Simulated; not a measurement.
# Sn6SbS8: the cost of one run

Method: DFT PBE, scalar-relativistic, plane waves, PAW.

2 further runs of the same task are left out: 2 set aside as unsound or not needed.

### 1 The system as given

Symmetry: Cmcm, No. 63, orthorhombic system. The conventional cell has a = 4.117 Å, b = 11.831 Å, c = 4.121 Å, α = 90.00°, β = 90.00°, γ = 90.00°. Around Sn (site symmetry m2m) lie 5 S at 2.60 to 2.93 Å. Around S (site symmetry m2m) lie 5 Sn at 2.60 to 2.93 Å.

Coordinates:

```cif
data_structure
_symmetry_space_group_name_H-M 'Cmcm'
_symmetry_Int_Tables_number 63
_cell_length_a 4.1173
_cell_length_b 11.8313
_cell_length_c 4.1206
_cell_angle_alpha 90.000
_cell_angle_beta 90.000
_cell_angle_gamma 90.000
_cell_volume 200.73
loop_
_atom_site_label
_atom_site_type_symbol
_atom_site_symmetry_multiplicity
_atom_site_Wyckoff_symbol
_atom_site_fract_x
_atom_site_fract_y
_atom_site_fract_z
_atom_site_occupancy
Sn1 Sn 4 c 0.50000 0.62856 0.75000 1
S1 S 4 c 0.50000 0.84830 0.75000 1
```

It goes back to an entry of the Materials Project, which need not be the stable form.

It is the result of an earlier relaxation at this level (volume 25.09 Å³/atom; gap on the mesh: 0.39 eV).

### 2 Relaxing the first end

The supercell's rows are 0 1 -1; 0 1 1; 2 2 0 in vectors of the relaxed cell. Atom 1 is the Sb that will move.

File input.yaml:

```yaml
crystal:
  lattice:
    - [2.0586661408, 5.9156693508, -4.1205921607]
    - [2.0586661408, 5.9156693508, 4.1205921607]
    - [8.2346645631, 0.0, 0.0]
  atoms:
    - { symbol: Sb, position: [0.2535603994, 0.0035603994, 0.4357198003], spin: 1.0 }
    - { symbol: Sn, position: [0.7535603994, 0.5035603994, 0.4357198003] }
    - { symbol: Sn, position: [0.2535603994, 0.0035603994, 0.9357198003] }
    - { symbol: Sn, position: [0.7535603994, 0.5035603994, 0.9357198003] }
    - { symbol: Sn, position: [0.2464396006, 0.4964396006, 0.0642801997] }
    - { symbol: Sn, position: [0.7464396006, 0.9964396006, 0.0642801997] }
    - { symbol: Sn, position: [0.7464396006, 0.9964396006, 0.5642801997] }
    - { symbol: S, position: [0.4733043588, 0.2233043588, 0.3258478206] }
    - { symbol: S, position: [0.9733043588, 0.7233043588, 0.3258478206] }
    - { symbol: S, position: [0.4733043588, 0.2233043588, 0.8258478206] }
    - { symbol: S, position: [0.9733043588, 0.7233043588, 0.8258478206] }
    - { symbol: S, position: [0.0266956412, 0.2766956412, 0.1741521794] }
    - { symbol: S, position: [0.5266956412, 0.7766956412, 0.1741521794] }
    - { symbol: S, position: [0.0266956412, 0.2766956412, 0.6741521794] }
    - { symbol: S, position: [0.5266956412, 0.7766956412, 0.6741521794] }
basis:
  ecutwfc: 420
  xc_grid: 2
kpoints:
  mp_grid: { grid: [3, 3, 2], shift: [0.0, 0.0, 0.5] }
hamiltonian:
  xc: pbe
scf:
  occupations: { method: gaussian, width: 0.02 }
output:
  forces: true
  stress: false
  eigenvalues: true
  populations: true
magnetization:
  spin_polarized: true
relax:
  adjacent_minimum: "off"
  f_tol: 0.02
  max_steps: 60
```

On the command line:

```console
$ dft run input.yaml --threads 4 --pin off --max-ram 10240MiB --backend cpu --events-out ev --progress --plain --runs-dir out
```

**Question.** How long does this run take on 4 threads of Oxide Virtual Turin-like (Zen 5), shared host, and how much memory does it need?

About 3.2 min, with a peak of 1.4 GiB.
